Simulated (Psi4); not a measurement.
# B2PLYP/def2-SVPD (density fitting for correlation) run of CH5Ga (SMILES [CH3][GaH2])

Aim: the vertical ionisation energy of CH5Ga at B2PLYP/def2-SVPD (density fitting for correlation), from 2 runs. 

The results are computed with Psi4 1.11.

2 further runs of the same task are left out: 2 set aside as unsound or not needed.

## Step 1: Starting point

CH5Ga: 7 atoms, total charge 0, spin state singlet. As SMILES, `[CH3][GaH2]`. The shape is that of a PBE0-D4/def2-TZVP optimisation.

Bond lengths: C1–Ga2 1.966 Å, C1–H3 1.096 Å, C1–H4 1.090 Å, C1–H5 1.092 Å, Ga2–H6 1.575 Å, Ga2–H7 1.574 Å. Angles: C1–Ga2–H6 120.1°, C1–Ga2–H7 121.1°, Ga2–C1–H3 108.8°, Ga2–C1–H4 112.4°, Ga2–C1–H5 111.3°, H6–Ga2–H7 118.8°, H3–C1–H4 107.8°, H3–C1–H5 107.0°, H4–C1–H5 109.3°.

## Step 2: The energy at B2PLYP/def2-SVPD (density fitting for correlation)

File ch5ga_ase.py:

```python
import numpy as np
from ase.calculators.psi4 import Psi4
from ase import Atoms

atoms = Atoms(['C', 'Ga', 'H', 'H', 'H', 'H', 'H'], positions=[
    [-0.632400, -0.456000, -0.459400],
    [0.757000, 0.507000, 0.544700],
    [-1.177800, 0.260300, -1.083600],
    [-0.216500, -1.221000, -1.115900],
    [-1.362100, -0.913700, 0.211700],
    [0.374300, 1.328300, 1.832400],
    [2.257500, 0.495000, 0.070100],
])
calc = Psi4(atoms=atoms, method='b2plyp', basis='def2-SVPD', memory='1600MB', num_threads=1, charge=0, multiplicity=1, label='psi4-calc')
calc.psi4.set_options({'puream': True, 'e_convergence': 1e-09, 'd_convergence': 1e-08, 'scf_type': 'pk', 'dft_radial_points': 99, 'dft_spherical_points': 590, 'num_frozen_docc': 10})
atoms.calc = calc

print(f'energy: {atoms.get_potential_energy():.6f} eV')
```

Started as:

```console
python ch5ga_ase.py
```

psi4-calc.dat, shortened:

```text
[...]
  Running in c1 symmetry.
[...]
  Nuclear repulsion =  102.840799765413479
[...]
  Multiplicity = 1
[...]
  Nalpha       = 21
  Nbeta        = 21
[...]
    Number of basis functions: 98
[...]
   @RKS iter   1: -1963.43868406593651   -2.30979e+00   2.53360e-02 ADIIS/DIIS
[...]
   @RKS iter  12: -1965.12064950758577   -2.50111e-12   2.55410e-09 DIIS
[...]
    Orbital Energies [Eh]
    ---------------------
    Doubly Occupied:
       1A   -375.141025     2A    -46.834507     3A    -41.424336
       4A    -41.420238     5A    -41.419891     6A    -10.606076
       7A     -5.860720     8A     -4.072959     9A     -4.062334
      10A     -4.061641    11A     -0.982569    12A     -0.977226
      13A     -0.977106    14A     -0.971856    15A     -0.971358
      16A     -0.774730    17A     -0.495260    18A     -0.463897
      19A     -0.459060    20A     -0.344325    21A     -0.335425
[...]
  @RKS Final Energy: -1965.12064950758577
   => Energetics <=
    Nuclear Repulsion Energy =            102.8407997654134789
    One-Electron Energy =               -2942.9181375662856226
    Two-Electron Energy =                 914.1475833075544415
    DFT Exchange-Correlation Energy =     -39.1908950142680723
    Empirical Dispersion Energy =           0.0000000000000000
    VV10 Nonlocal Energy =                  0.0000000000000000
    Total Energy =                      -1965.1206495075857674
[...]
 Multipole Moments:
 ------------------------------------------------------------------------------------
     Multipole            Electronic (a.u.)      Nuclear  (a.u.)        Total (a.u.)
 ------------------------------------------------------------------------------------
 L = 1.  Multiply by 2.5417464519 to convert [e a0] to [Debye]
 Dipole X            :          3.9289771           -4.1102595           -0.1812824
 Dipole Y            :          2.6020460           -2.7302195           -0.1281735
 Dipole Z            :          2.8221147           -2.9544911           -0.1323764
 Magnitude           :                                                    0.2584865
[...]
```

The script printed:

```text
energy: -53477.106457 eV
```

Wall time 24 s (1 thread of Intel Xeon Platinum 8375C at 2.90GHz (Ice Lake), shared host); peak memory 0.79 GiB.

## Step 3: The doublet cation

File ch5ga.dat:

```
memory 1.6 GB

molecule geom {
  1 2
  C     -1.19506280    -0.86171511    -0.86814018
  Ga     1.43052268     0.95809115     1.02933382
  H     -2.22571943     0.49189571    -2.04770723
  H     -0.40912571    -2.30735560    -2.10874538
  H     -2.57399595    -1.72664276     0.40005502
  H      0.70732449     2.51012321     3.46273415
  H      4.26605673     0.93541443     0.13246980
  units au
  symmetry c1
  no_reorient
  no_com
}

set globals {
  basis                def2-SVPD
  reference            uks
  puream               true
  e_convergence        1e-09
  d_convergence        1e-08
  scf_type             pk
  dft_radial_points    99
  dft_spherical_points 590
  num_frozen_docc      10
  maxiter              200
}

energy('b2plyp')
print_variables()
```

Started as:

```console
psi4 ch5ga.dat ch5ga.out -n 1
```

ch5ga.out, shortened:

```text
[...]
  Running in c1 symmetry.
[...]
  Nuclear repulsion =  102.840799782723778
[...]
  Multiplicity = 2
[...]
  Nalpha       = 21
  Nbeta        = 20
[...]
    Number of basis functions: 98
[...]
   @UKS iter   1: -1963.19001098789704   -2.06112e+00   2.48355e-02 DIIS/ADIIS
[...]
   @UKS iter  18: -1964.73339740665028    1.81899e-12   6.64526e-09 DIIS
[...]
   @S^2 Observed:                7.900292248E-01
[...]
    Orbital Energies [Eh]
    ---------------------
    Alpha Occupied:
       1A   -375.428423     2A    -47.121697     3A    -41.710265
       4A    -41.709439     5A    -41.706541     6A    -10.807500
       7A     -6.147867     8A     -4.356040     9A     -4.355949
      10A     -4.345907    11A     -1.270280    12A     -1.265649
      13A     -1.263867    14A     -1.258174    15A     -1.257288
      16A     -0.972909    17A     -0.806218    18A     -0.706803
      19A     -0.649382    20A     -0.648699    21A     -0.570275
    Alpha Virtual:
      22A     -0.241229    23A     -0.157643    24A     -0.127090
      25A     -0.113170    26A     -0.087693    27A     -0.073110
[...]
  @UKS Final Energy: -1964.73339740665028
   => Energetics <=
    Nuclear Repulsion Energy =            102.8407997827237779
    One-Electron Energy =               -2931.6756365908086082
    Two-Electron Energy =                 903.1473725613051329
    DFT Exchange-Correlation Energy =     -39.0459331598705575
    Empirical Dispersion Energy =           0.0000000000000000
    VV10 Nonlocal Energy =                  0.0000000000000000
    Total Energy =                      -1964.7333974066502833
[...]
 Multipole Moments:
 ------------------------------------------------------------------------------------
     Multipole            Electronic (a.u.)      Nuclear  (a.u.)        Total (a.u.)
 ------------------------------------------------------------------------------------
 L = 1.  Multiply by 2.5417464519 to convert [e a0] to [Debye]
 Dipole X            :        -35.5324481           36.9403664            1.4079183
 Dipole Y            :        -23.4719893           24.4339700            0.9619807
 Dipole Z            :        -25.5244448           26.5393137            1.0148689
 Magnitude           :                                                    1.9843386
[...]
```

Run time: 47 s. Hardware: 1 thread of Intel Xeon Platinum 8375C at 2.90GHz (Ice Lake), shared host; peak memory 0.75 GiB.

## Step 4: What came out

Level: B2PLYP/def2-SVPD (density fitting for correlation), 10 core orbitals frozen.

| quantity | value |
| --- | --- |
| singlet CH5Ga: total energy | -1965.24743 Eh |
| singlet CH5Ga: HOMO energy (SCF part's orbitals) | -9.13 eV |
| singlet CH5Ga: LUMO energy (SCF part's orbitals) | -0.39 eV |
| singlet CH5Ga: HOMO–LUMO gap (SCF part's orbitals) | 8.74 eV |
| doublet cation: total energy | -1964.85393 Eh |
| doublet cation: HOMO energy (SCF part's orbitals) (highest over α and β) | -14.99 eV |
| doublet cation: LUMO energy (SCF part's orbitals) (lowest over α and β) | -11.71 eV |
| doublet cation: ⟨S²⟩ | 0.790 |
| vertical ionisation energy (to the doublet cation) | 10.708 eV |

**Reading.** The vertical ionisation energy comes to 10.71 eV (247 kcal/mol). −ε(HOMO) before ionisation, 9.13 eV, is 1.58 eV below this ionisation energy.
